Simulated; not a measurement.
# Mo3N: one candidate structure, part 2 of 3

Aim: relax Mo3N from this start, Li3N type (P6/mmm, No. 191), and see where it ends.

DFT PBE, scalar-relativistic, plane waves, PAW. The steps go on from the part before.

### Step 3. Rough relaxation on the coarse mesh

input.yaml

```yaml
crystal:
  lattice:
    - [3.8856498494, 0.0, 0.0]
    - [-1.9428249247, 3.3650714798, 0.0]
    - [0.0, 0.0, 4.100900198]
  atoms:
    - { symbol: Mo, position: [0.0, 0.0, 0.5], spin: 0.27 }
    - { symbol: Mo, position: [0.3333333333, 0.6666666667, 0.0] }
    - { symbol: Mo, position: [0.6666666667, 0.3333333333, 0.0] }
    - { symbol: "N", position: [0.0, 0.0, 0.0] }
basis:
  ecutwfc: 420
kpoints:
  mp_grid: { grid: [6, 6, 4] }
hamiltonian:
  xc: pbe
scf:
  occupations: { method: gaussian, width: 0.1 }
  lower_state_search: "off"
output:
  forces: true
  stress: true
  eigenvalues: true
  populations: true
magnetization:
  spin_polarized: true
relax:
  adjacent_minimum: "off"
  f_tol: 0.04
  max_steps: 70
  cell: { stress_tol: 0.4 }
```

The run is started by

```bash
> dft run input.yaml --threads 1 --pin off --max-ram 2560MiB --backend cpu --events-out ev --progress --plain --runs-dir out
```

The log of the run:

```text
Warning: RAYON_NUM_THREADS=1 ignored (pool sized by the plan → 1); use --threads N
Engine: dft, aarch64-unknown-linux-gnu
Pseudopotentials: kind: paw
Pseudopotential: Mo, paw, valence charge 14, recommended cutoff 420 eV (normal), Mo.paw
Pseudopotential: N, paw, valence charge 5, recommended cutoff 420 eV (normal), N.paw
Functional definition: PBE
  parameter kappa = 0.804
  parameter beta = 0.06672455060314922
  exchange = pbe_x(kappa = kappa, mu = beta*pi^2/3)
  correlation = pbe_c(beta = beta)
Crystal: 4 atoms, lattice volume = 53.621 Å³
Basis set: ecut = 420 eV, 1057 PW (Γ), exchange–correlation on 54×54×60 points (8 copies of the dense FFT grid, shifted against one another)
Bands: 29, of which v1, the nominal top of the filled ones, is band 24 counted from 1 (23 counted from 0)
Symmetry: 24 space group operations
Space group: P6/mmm (ITA 191), of the structure as read, at distance tolerance 3.8e-5 Å
Magnetic group: BNS 191.233 (UNI 1463), of the structure as read, at distance tolerance 3.8e-5 Å
k-points: 21 of 144
Non-local potential: Mo, projectors of the file, l = 0: 3, l = 1: 2, l = 2: 2, l = 3: 1
Non-local potential: N, projectors of the file, l = 0: 2, l = 1: 2, l = 2: 1
PAW form: soft (Blöchl's): semilocal exchange-correlation on the pseudo side does not see the compensation charge
PAW one-centre angular grid: Mo, 590 points (default); XC on 64 Gauss nodes
PAW one-centre angular grid: N, 110 points (default); XC on 64 Gauss nodes
Initial density: superposition of atomic densities (chi_scale 0.1, normalization cell, long waves kept (reshape's long-wave potential 0.00 eV rms))
Starting moments: Σ|m| = 0.27 μB on 1 of 4 sites
Initial wavefunctions: pseudopotential atomic-orbital guess
Functional: x = pbe(κ = 0.804, μ = 0.2195149727645171), c = pbe(β = 0.06672455060314922)
SCF iter   1: F=—  HF=-15249.999168 eV  |F-HF|=—  |Δ(HF+E_count)|=         —  Δρ=6.71e-2 (↑6.71e-2 ↓5.94e-2)  dr2=1.66e1  dr2_m=1.86e-2  M=0.097 μB ∫|m|=0.116 μB  β_m=0.30  ethr=3.10e-3  ⟨swp⟩=5.6  Hψ=4661  notcnv=0
preconditioner: auto → Kerker (q_TF=auto, 2.669 Å⁻¹)  [metal: Δε(μ)=0.070 eV  Ē_g=7.292 eV  σ=0.100 eV  W_gap=0.36  n_scr=20 (ndim 8)  ℏωp=24.3 eV  f_vac=0.000  D(μ)=2.39/eV (n_scr^D=20)]
spin=Collinear: Kerker preconditioning applied to the charge; magnetization (m = ρ↑ − ρ↓) channel mixes plain (no charge-response kernel on spin).
SCF iter   2: F=—  HF=-15247.942968 eV  |F-HF|=—  |Δ(HF+E_count)|=    2.06e0  Δρ=2.85e-2 (↑2.85e-2 ↓2.64e-2)  dr2=1.98e0  dr2_m=5.41e-3  M=0.173 μB ∫|m|=0.182 μB  β_m=0.30  ethr=3.10e-3  ⟨swp⟩=2.2  Hψ=2251  notcnv=0  defer=42
SCF iter   3: F=—  HF=-15247.701401 eV  |F-HF|=—  |Δ(HF+E_count)|=   2.42e-1  Δρ=1.81e-2 (↑1.73e-2 ↓1.81e-2)  dr2=7.19e-1  dr2_m=2.40e-3  M=0.162 μB ∫|m|=0.178 μB  β_m=0.30  ethr=3.10e-3  ⟨swp⟩=2.0  Hψ=1744  notcnv=0  defer=40
SCF iter   4: F=—  HF=-15248.016315 eV  |F-HF|=—  |Δ(HF+E_count)|=   3.15e-1  Δρ=3.22e-2 (↑3.22e-2 ↓2.82e-2)  dr2=4.68e0  dr2_m=3.67e-3  M=0.103 μB ∫|m|=0.121 μB  β_m=0.30  ethr=1.53e-3  ⟨swp⟩=2.4  Hψ=2213  notcnv=0  defer=36
SCF iter   5: F=—  HF=-15247.647451 eV  |F-HF|=—  |Δ(HF+E_count)|=   3.69e-1  Δρ=1.15e-2 (↑1.15e-2 ↓1.05e-2)  dr2=5.95e-1  dr2_m=7.25e-4  M=0.166 μB ∫|m|=0.174 μB  β_m=1.00  ethr=1.53e-3  ⟨swp⟩=2.1  Hψ=1739  notcnv=0  defer=37
SCF iter   6: F=—  HF=-15247.607127 eV  |F-HF|=—  |Δ(HF+E_count)|=   4.03e-2  Δρ=2.34e-3 (↑2.34e-3 ↓2.19e-3)  dr2=1.59e-2  dr2_m=5.70e-5  M=0.175 μB ∫|m|=0.185 μB  β_m=1.00  ethr=1.27e-3  ⟨swp⟩=2.0  Hψ=1611  notcnv=0  defer=33
SCF iter   7: F=—  HF=-15247.607147 eV  |F-HF|=—  |Δ(HF+E_count)|=   2.06e-5  Δρ=2.54e-3 (↑2.54e-3 ↓2.18e-3)  dr2=2.56e-2  dr2_m=5.08e-5  M=0.188 μB ∫|m|=0.199 μB  β_m=1.00  ethr=3.39e-5  ⟨swp⟩=1.9  Hψ=1540  notcnv=0  defer=33
SCF iter   8: F=—  HF=-15247.606023 eV  |F-HF|=—  |Δ(HF+E_count)|=   1.12e-3  Δρ=1.37e-3 (↑1.09e-3 ↓1.37e-3)  dr2=6.97e-3  dr2_m=4.48e-5  M=0.205 μB ∫|m|=0.215 μB  β_m=1.00  ethr=3.39e-5  ⟨swp⟩=2.0  Hψ=1467  notcnv=0  defer=33
SCF iter   9: F=—  HF=-15247.605607 eV  |F-HF|=—  |Δ(HF+E_count)|=   4.15e-4  Δρ=4.25e-4 (↑4.25e-4 ↓2.85e-4)  dr2=1.39e-4  dr2_m=4.49e-5  M=0.219 μB ∫|m|=0.230 μB  β_m=1.00  ethr=1.48e-5  ⟨swp⟩=1.6  Hψ=1262  notcnv=0  defer=33
SCF iter  10: F=—  HF=-15247.605686 eV  |F-HF|=—  |Δ(HF+E_count)|=   7.90e-5  Δρ=4.98e-4 (↑2.42e-4 ↓4.98e-4)  dr2=2.99e-4  dr2_m=4.40e-5  M=0.233 μB ∫|m|=0.244 μB  β_m=1.00  ethr=2.95e-7  ⟨swp⟩=2.1  Hψ=1598  notcnv=0  defer=33
SCF iter  11: F=—  HF=-15247.605731 eV  |F-HF|=—  |Δ(HF+E_count)|=   4.49e-5  Δρ=3.20e-4 (↑3.20e-4 ↓2.90e-4)  dr2=4.02e-6  dr2_m=4.51e-5  M=0.247 μB ∫|m|=0.258 μB  β_m=1.00  ethr=2.95e-7  ⟨swp⟩=1.9  Hψ=1524  notcnv=0  defer=33
SCF iter  12: F=—  HF=-15247.605794 eV  |F-HF|=—  |Δ(HF+E_count)|=   6.29e-5  Δρ=3.11e-4 (↑3.04e-4 ↓3.11e-4)  dr2=5.89e-7  dr2_m=4.61e-5  M=0.260 μB ∫|m|=0.272 μB  β_m=1.00  ethr=8.55e-9  ⟨swp⟩=2.3  Hψ=2225  notcnv=0  defer=32
SCF iter  13: F=—  HF=-15247.605867 eV  |F-HF|=—  |Δ(HF+E_count)|=   7.31e-5  Δρ=3.14e-4 (↑3.14e-4 ↓3.07e-4)  dr2=1.58e-7  dr2_m=4.74e-5  M=0.274 μB ∫|m|=0.287 μB  β_m=1.00  ethr=1.25e-9  ⟨swp⟩=3.0  Hψ=2494  notcnv=0  defer=31
SCF iter  14: F=—  HF=-15247.605944 eV  |F-HF|=—  |Δ(HF+E_count)|=   7.68e-5  Δρ=3.16e-4 (↑3.13e-4 ↓3.16e-4)  dr2=5.83e-7  dr2_m=4.85e-5  M=0.287 μB ∫|m|=0.301 μB  β_m=1.00  ethr=3.35e-10  ⟨swp⟩=3.0  Hψ=2940  notcnv=0  defer=31
SCF iter  15: F=—  HF=-15247.606024 eV  |F-HF|=—  |Δ(HF+E_count)|=   7.99e-5  Δρ=3.18e-4 (↑3.18e-4 ↓3.14e-4)  dr2=3.32e-7  dr2_m=4.91e-5  M=0.301 μB ∫|m|=0.315 μB  β_m=1.00  ethr=3.35e-10  ⟨swp⟩=3.0  Hψ=2960  notcnv=0  defer=31
SCF iter  16: F=—  HF=-15247.606106 eV  |F-HF|=—  |Δ(HF+E_count)|=   8.22e-5  Δρ=3.22e-4 (↑3.15e-4 ↓3.22e-4)  dr2=1.64e-6  dr2_m=4.97e-5  M=0.314 μB ∫|m|=0.330 μB  β_m=1.00  ethr=3.35e-10  ⟨swp⟩=3.0  Hψ=2948  notcnv=0  defer=31
SCF iter  17: F=—  HF=-15247.606190 eV  |F-HF|=—  |Δ(HF+E_count)|=   8.38e-5  Δρ=3.24e-4 (↑3.12e-4 ↓3.24e-4)  dr2=3.78e-6  dr2_m=4.94e-5  M=0.328 μB ∫|m|=0.344 μB  β_m=1.00  ethr=3.35e-10  ⟨swp⟩=3.1  Hψ=2962  notcnv=0  defer=31
SCF iter  18: F=—  HF=-15247.606274 eV  |F-HF|=—  |Δ(HF+E_count)|=   8.43e-5  Δρ=3.25e-4 (↑3.07e-4 ↓3.25e-4)  dr2=7.37e-6  dr2_m=4.84e-5  M=0.341 μB ∫|m|=0.358 μB  β_m=1.00  ethr=3.35e-10  ⟨swp⟩=3.0  Hψ=2941  notcnv=0  defer=31
SCF iter  19: F=—  HF=-15247.606358 eV  |F-HF|=—  |Δ(HF+E_count)|=   8.33e-5  Δρ=3.23e-4 (↑3.00e-4 ↓3.23e-4)  dr2=1.08e-5  dr2_m=4.66e-5  M=0.353 μB ∫|m|=0.372 μB  β_m=1.00  ethr=3.35e-10  ⟨swp⟩=3.0  Hψ=2938  notcnv=0  defer=31
SCF iter  20: F=—  HF=-15247.606439 eV  |F-HF|=—  |Δ(HF+E_count)|=   8.12e-5  Δρ=3.18e-4 (↑2.91e-4 ↓3.18e-4)  dr2=1.48e-5  dr2_m=4.41e-5  M=0.365 μB ∫|m|=0.385 μB  β_m=1.00  ethr=3.35e-10  ⟨swp⟩=3.0  Hψ=2934  notcnv=0  defer=31
SCF iter  21: F=—  HF=-15247.606517 eV  |F-HF|=—  |Δ(HF+E_count)|=   7.81e-5  Δρ=3.13e-4 (↑2.79e-4 ↓3.13e-4)  dr2=2.17e-5  dr2_m=4.10e-5  M=0.377 μB ∫|m|=0.398 μB  β_m=1.00  ethr=3.35e-10  ⟨swp⟩=3.0  Hψ=2933  notcnv=0  defer=31
SCF iter  22: F=—  HF=-15247.606590 eV  |F-HF|=—  |Δ(HF+E_count)|=   7.30e-5  Δρ=3.03e-4 (↑2.65e-4 ↓3.03e-4)  dr2=2.47e-5  dr2_m=3.73e-5  M=0.388 μB ∫|m|=0.410 μB  β_m=1.00  ethr=3.35e-10  ⟨swp⟩=3.0  Hψ=2932  notcnv=0  defer=31
SCF iter  23: F=—  HF=-15247.606658 eV  |F-HF|=—  |Δ(HF+E_count)|=   6.78e-5  Δρ=2.93e-4 (↑2.51e-4 ↓2.93e-4)  dr2=2.97e-5  dr2_m=3.33e-5  M=0.398 μB ∫|m|=0.421 μB  β_m=1.00  ethr=3.35e-10  ⟨swp⟩=3.0  Hψ=2935  notcnv=0  defer=31
SCF iter  24: F=—  HF=-15247.606721 eV  |F-HF|=—  |Δ(HF+E_count)|=   6.28e-5  Δρ=2.86e-4 (↑2.37e-4 ↓2.86e-4)  dr2=4.17e-5  dr2_m=2.94e-5  M=0.408 μB ∫|m|=0.432 μB  β_m=1.00  ethr=3.35e-10  ⟨swp⟩=3.0  Hψ=2927  notcnv=0  defer=31
SCF iter  25: F=—  HF=-15247.606775 eV  |F-HF|=—  |Δ(HF+E_count)|=   5.46e-5  Δρ=2.71e-4 (↑2.19e-4 ↓2.71e-4)  dr2=4.20e-5  dr2_m=2.52e-5  M=0.417 μB ∫|m|=0.441 μB  β_m=1.00  ethr=3.35e-10  ⟨swp⟩=3.0  Hψ=2906  notcnv=0  defer=31
SCF iter  26: F=—  HF=-15247.606824 eV  |F-HF|=—  |Δ(HF+E_count)|=   4.82e-5  Δρ=2.56e-4 (↑2.03e-4 ↓2.56e-4)  dr2=4.39e-5  dr2_m=2.14e-5  M=0.425 μB ∫|m|=0.450 μB  β_m=0.30  ethr=3.35e-10  ⟨swp⟩=3.0  Hψ=2920  notcnv=0  defer=31
Mixer restart at iter 26: flushing history
spin-set hold released at iteration 26 (site moments' squared step at or under half its running peak, from the soft ceiling on): the magnetisation degrees of freedom join the quasi-Newton model from the next iteration; the mixer history was flushed
SCF iter  27: F=—  HF=-15247.606852 eV  |F-HF|=—  |Δ(HF+E_count)|=   2.85e-5  Δρ=2.52e-4 (↑2.52e-4 ↓2.03e-4)  dr2=9.07e-6  dr2_m=2.41e-5  M=0.427 μB ∫|m|=0.453 μB  β_m=0.65  ethr=3.35e-10  ⟨swp⟩=3.0  Hψ=2497  notcnv=0  defer=31
SCF iter  28: F=—  HF=-15247.606903 eV  |F-HF|=—  |Δ(HF+E_count)|=   5.06e-5  Δρ=2.92e-4 (↑1.88e-4 ↓2.92e-4)  dr2=3.74e-5  dr2_m=2.65e-5  M=0.434 μB ∫|m|=0.461 μB  β_m=0.27  ethr=3.35e-10  ⟨swp⟩=3.1  Hψ=2756  notcnv=0  defer=31
SCF iter  29: F=—  HF=-15247.606929 eV  |F-HF|=—  |Δ(HF+E_count)|=   2.59e-5  Δρ=2.31e-4 (↑2.31e-4 ↓2.11e-4)  dr2=1.17e-6  dr2_m=2.39e-5  M=0.440 μB ∫|m|=0.468 μB  β_m=0.24  ethr=3.35e-10  ⟨swp⟩=3.0  Hψ=2543  notcnv=0  defer=31
SCF iter  30: F=—  HF=-15247.606979 eV  |F-HF|=—  |Δ(HF+E_count)|=   5.00e-5  Δρ=1.75e-4 (↑1.75e-4 ↓1.67e-4)  dr2=9.92e-7  dr2_m=1.42e-5  M=0.452 μB ∫|m|=0.481 μB  β_m=0.28  ethr=3.35e-10  ⟨swp⟩=3.4  Hψ=3013  notcnv=0  defer=31
SCF iter  31: F=—  HF=-15247.607029 eV  |F-HF|=—  |Δ(HF+E_count)|=   5.00e-5  Δρ=8.81e-5 (↑8.81e-5 ↓8.50e-5)  dr2=6.84e-8  dr2_m=3.66e-6  M=0.469 μB ∫|m|=0.501 μB  β_m=0.63  ethr=3.35e-10  ⟨swp⟩=3.9  Hψ=3170  notcnv=0  defer=31
SCF iter  32: F=—  HF=-15247.607044 eV  |F-HF|=—  |Δ(HF+E_count)|=   1.55e-5  Δρ=2.01e-5 (↑2.00e-5 ↓2.01e-5)  dr2=1.95e-7  dr2_m=1.67e-7  M=0.484 μB ∫|m|=0.520 μB  β_m=0.81  ethr=1.46e-10  ⟨swp⟩=10.7  Hψ=6475  notcnv=0
iter 33 did not close the SCF: its close was put off for a magnetic moment that had not settled (scf_convergence_deferred on its scf_iter line)
SCF iter  33: F=-15247.607044 eV  HF=-15247.607044 eV  |F-HF|=2.23e-8  |Δ(HF+E_count)|=   2.07e-7  Δρ=1.65e-5 (↑1.65e-5 ↓1.21e-5)  dr2=5.39e-8  dr2_m=9.83e-8  M=0.481 μB ∫|m|=0.516 μB  β_m=0.91  ethr=1.46e-10  ⟨swp⟩=3.0  Hψ=5150  notcnv=0
iter 34 did not close the SCF: its close was put off for a magnetic moment that had not settled (scf_convergence_deferred on its scf_iter line)
SCF iter  34: F=-15247.607044 eV  HF=-15247.607044 eV  |F-HF|=3.87e-10  |Δ(HF+E_count)|=   3.62e-7  Δρ=2.44e-6 (↑2.41e-6 ↓2.44e-6)  dr2=3.09e-9  dr2_m=2.48e-9  M=0.483 μB ∫|m|=0.518 μB  β_m=0.94  ethr=1.15e-10  ⟨swp⟩=2.6  Hψ=4798  notcnv=0
iter 35 did not close the SCF: its close was put off for a magnetic moment that had not settled (scf_convergence_deferred on its scf_iter line)
SCF iter  35: F=-15247.607044 eV  HF=-15247.607044 eV  |F-HF|=1.42e-10  |Δ(HF+E_count)|=   4.79e-9  Δρ=6.58e-7 (↑6.58e-7 ↓6.29e-7)  dr2=3.98e-11  dr2_m=1.94e-10  M=0.483 μB ∫|m|=0.518 μB  β_m=0.97  ethr=6.58e-12  ⟨swp⟩=1.0  Hψ=3557  notcnv=0
SCF iter  36: F=-15247.607044 eV  HF=-15247.607044 eV  |F-HF|=0.00e0  |Δ(HF+E_count)|=  5.49e-10  Δρ=1.11e-7 (↑8.12e-8 ↓1.11e-7)  dr2=3.84e-12  dr2_m=4.18e-12  M=0.483 μB ∫|m|=0.518 μB  ethr=1.00e-12  ⟨swp⟩=1.0  Hψ=3580  notcnv=0
SCF 1 converged in 36 iterations: F = -15247.607044 eV  dr2 = 3.84e-12
relax step   1: F+E_penalty+E_count = -15247.60704430 eV  Δ(F+E_penalty+E_count) = +0.000e0 eV  max|allowed force component| = 5.181e-16 eV/Å  Δτ_max = 0.0000 Å  P = +36.050 GPa  Ω = 53.621 Å³  (36 SCF iters, dr2 threshold 1.00e-7 eV, accepted)
[... from here on, the SCF cycles and remarks between the steps are left out ...]
relax step   2: F+E_penalty+E_count = -15248.87458316 eV  Δ(F+E_penalty+E_count) = -1.268e0 eV  max|allowed force component| = 1.480e-16 eV/Å  Δτ_max = 0.0000 Å  P = +7.076 GPa  Ω = 58.264 Å³  energy of the carried Pulay correction = -5.101e-3 eV  (10 SCF iters, dr2 threshold 4.00e-7 eV, accepted)
relax step   3: F+E_penalty+E_count = -15249.22257048 eV  Δ(F+E_penalty+E_count) = -3.480e-1 eV  max|allowed force component| = 1.850e-16 eV/Å  Δτ_max = 0.0000 Å  P = +4.372 GPa  Ω = 58.751 Å³  energy of the carried Pulay correction = -5.204e-3 eV  (13 SCF iters, dr2 threshold 4.00e-7 eV, accepted)
relax step   4: F+E_penalty+E_count = -15249.24712884 eV  Δ(F+E_penalty+E_count) = -2.456e-2 eV  max|allowed force component| = 2.914e-16 eV/Å  Δτ_max = 0.0000 Å  P = +0.846 GPa  Ω = 59.720 Å³  energy of the carried Pulay correction = -6.192e-3 eV  (10 SCF iters, dr2 threshold 4.00e-7 eV, accepted)
relax step   5: F+E_penalty+E_count = -15249.24765761 eV  Δ(F+E_penalty+E_count) = -5.288e-4 eV  max|allowed force component| = 1.388e-17 eV/Å  Δτ_max = 0.0000 Å  P = -0.019 GPa  Ω = 59.962 Å³  energy of the carried Pulay correction = -6.445e-3 eV  (8 SCF iters, dr2 threshold 4.00e-7 eV, accepted)
relax step   6: F+E_penalty+E_count = -15249.26699147 eV  Δ(F+E_penalty+E_count) = -1.933e-2 eV  max|allowed force component| = 1.203e-16 eV/Å  Δτ_max = 0.0000 Å  P = +0.387 GPa  Ω = 59.962 Å³  stress off target by 5.83e-1 GPa  SCF on the basis re-selected at this cell (its energy is not comparable with the rows above)  (6 SCF iters)
relax step   7: F+E_penalty+E_count = -15249.26715342 eV  Δ(F+E_penalty+E_count) = -1.620e-4 eV  max|allowed force component| = 2.868e-16 eV/Å  Δτ_max = 0.0000 Å  P = +0.016 GPa  Ω = 60.079 Å³  energy of the carried Pulay correction = -1.111e-4 eV  (8 SCF iters, dr2 threshold 4.00e-7 eV, accepted)
relax step   8: F+E_penalty+E_count = -15249.26725754 eV  Δ(F+E_penalty+E_count) = -1.041e-4 eV  max|allowed force component| = 2.082e-16 eV/Å  Δτ_max = 0.0000 Å  P = +0.016 GPa  Ω = 60.079 Å³  stress off target by 2.28e-2 GPa  SCF on the basis re-selected at this cell (its energy is not comparable with the rows above)  (4 SCF iters)
basis re-selected at this cell: Δ(F+E_penalty+E_count) = -1.041e-4 eV, ΔP = -0.000 GPa vs the last step (what re-selecting the basis moved, of the pressure what is left beyond the Pulay correction that the steps carried, after the strain that the cell walked since its last selection, with what the two solves' SCF thresholds leave and, on support functions, any second-order correction that the steps lacked; it is no measure of the basis error at this ecutwfc). This SCF's stress stands 2.28e-2 GPa from its target on what of the cell is left free (relax.cell.stress_tol is 4.00e-1 GPa) and its largest allowed force component is 2.08e-16 eV/Å (relax.f_tol is 4.00e-2 eV/Å): within both
SCF converged after 4 iterations
Magnetization: -0.0000 μB (23.5000 up, 23.5000 down)
Absolute magnetization: 0.0000 μB (∫|ρ↑−ρ↓|, with the PAW one-centre terms)
Spin contamination: 0.0000 ħ² per cell (⟨S²⟩ above its minimum at these occupations)
Per-site moments (μB) at R_I (Å): [(-1.4003100652827539e-5, 0.7966570015531242), (-6.104785517330585e-7, 1.0093019677740387), (-6.104785517330583e-7, 1.0093019677740387), (1.4640639681849067e-6, 0.7966570015531242)]
Free energy (F): -15249.267258 eV
Harris-Foulkes:  -15249.267258 eV  (|F-HF|=6.55e-11)
Internal energy: -15249.245066 eV  (E = F + TS)
E sigma→0 (E₀):  -15249.256162 eV
Entropy (-TS):   -0.022191 eV (-5.548 meV/atom)
Fermi energy:    17.072205 eV
--- Per-component energies (eV) ---
  E_band       = -280.611882
  E_kinetic    = 1457.145172
  E_local      = -3172.306142  (includes V_loc(G=0)·N_el)
  E_nonlocal   = 479.304294
  E_hartree    = 1084.352820
  E_xc         = -608.392142
  E_vxc        = -760.587634  (∫ρ·V_xc dr)
  E_paw        = -9732.591475  (= ΣΔE_a)
  E_vpaw       = -452.873507  (= ΣTr[D̂ρ^β])
  E_aug_tail   = 0.000198  (compensation charges beyond the density's cutoff)
  E_ewald      = -4756.757791
  E_smearing   = -0.022191  (= −TS)
  E_closure    = 0.000000  (closes the sum)
  Σ components = -15249.267258   (vs F -15249.267258, Δ=0.00e0)
--- Forces (eV/Å), atoms counted from 1 ---
  atom   1  Mo     0.00000000     0.00000000     0.00000000
  atom   2  Mo    -0.00000000     0.00000000     0.00000000
  atom   3  Mo    -0.00000000    -0.00000000    -0.00000000
  atom   4  N      0.00000000     0.00000000     0.00000000
  max |Σ_I F_I| component: 5.55e-17 eV/Å
--- Stress (GPa, compression-positive) ---
        0.022752       0.000000      -0.000000
        0.000000       0.022752       0.000000
       -0.000000       0.000000       0.001191
  P = ⅓ Tr σ = 0.0156 GPa (0.156 kbar)
--- Band table (eV; the first three rows and the last of 42) ---
  k-point 0 ↑: bands = ["-43.8928", "-43.6583", "-43.1216", "-18.4841", "-18.3679", "-18.3679", "-17.8450", "-17.8450", "-17.6645", "-17.2736", "-16.8338", "-16.8338", "0.5850", "11.2690", "11.2690", "12.1171", "14.2620", "15.5539", "15.5539", "15.6625", "15.6625", "15.8279", "16.0087", "16.0087", "17.2895", "17.2895", "17.9882", "20.5891", "20.5891"]
[... 3 lines left out ...]
--- Relaxed structure (6 steps of the walk, 6 accepted, 2 SCFs on fresh bases) ---
  F+E_penalty+E_count = -15249.26725754 eV   max|allowed force component| = 2.082e-16 eV/Å   (the final SCF, on the basis selected at the relaxed cell)
  cell:  # Å, volume = 60.0791 Å³
    - [4.237969183912439, -2.6460446338904677e-34, 0.0]
    - [-2.1189845919562194, 3.670188973723778, 0.0]
    - [0.0, 0.0, 3.8625794014696933]
  atoms:
    - { symbol: Mo, position: [-1.1533064621717453e-33, -5.961766451169477e-36, 0.5] }
    - { symbol: Mo, position: [0.33333333333333326, 0.6666666666666666, 0.0] }
    - { symbol: Mo, position: [0.6666666666666667, 0.33333333333333326, 0.0] }
    - { symbol: N, position: [3.268835883247947e-34, 1.7050652050344654e-34, 0.0] }
--- Löwdin populations: 4 sites ---
  site symbol       q [e]    m [muB]
     0     Mo     13.7120    -0.0000
     1     Mo     13.7482    -0.0000
     2     Mo     13.7482    -0.0000
     3      N      5.5790     0.0000
  spilling = 0.004522 (of n_electrons = 47.000000)
```

Wall time 55 s (1 thread of Arm Neoverse V2, shared host); peak memory 0.35 GiB.

Relaxation path:

| step | energy from step 1 (eV/cell) | largest force component (eV/Å) | pressure (GPa) | volume (Å³) |
| --- | --- | --- | --- | --- |
| 1 | 0.0000 | 0.0000 | 36.05 | 53.62 |
| 2 | -1.2675 | 0.0000 | 7.08 | 58.26 |
| 3 | -1.6155 | 0.0000 | 4.37 | 58.75 |
| 4 | -1.6401 | 0.0000 | 0.85 | 59.72 |
| 5 | -1.6406 | 0.0000 | -0.02 | 59.96 |
| 6 | -1.6599 | 0.0000 | 0.39 | 59.96 |
| 7 | -1.6601 | 0.0000 | 0.02 | 60.08 |
| 8 | -1.6602 | 0.0000 | 0.02 | 60.08 |

Step 1 is the start. Steps 6, 8 each repeat the geometry before them on a plane-wave basis chosen anew, so the energy can jump there without any move.

|  | before | after | change |
| --- | --- | --- | --- |
| a (Å) | 3.886 | 4.238 | +9.1 % |
| b (Å) | 3.886 | 4.238 | +9.1 % |
| c (Å) | 4.101 | 3.863 | -5.8 % |
| volume (Å³/atom) | 13.41 | 15.02 | +12.0 % |
| shortest distance (Å) | 2.050 | 1.931 | -5.8 % |
| space group (0.01 Å) | P6/mmm | P6/mmm | same |

Forces and stress were held to the start's 24 operations: a distortion of lower symmetry was not tested.

By site:

```
atom  Löwdin electrons
 Mo1             13.71
 Mo2             13.75
 Mo3             13.75
  N4              5.58
```

The Löwdin counts miss 0.21 of the 47 electrons, which the atomic orbitals do not span, so they are no charges.

[end of part 2 of 3]
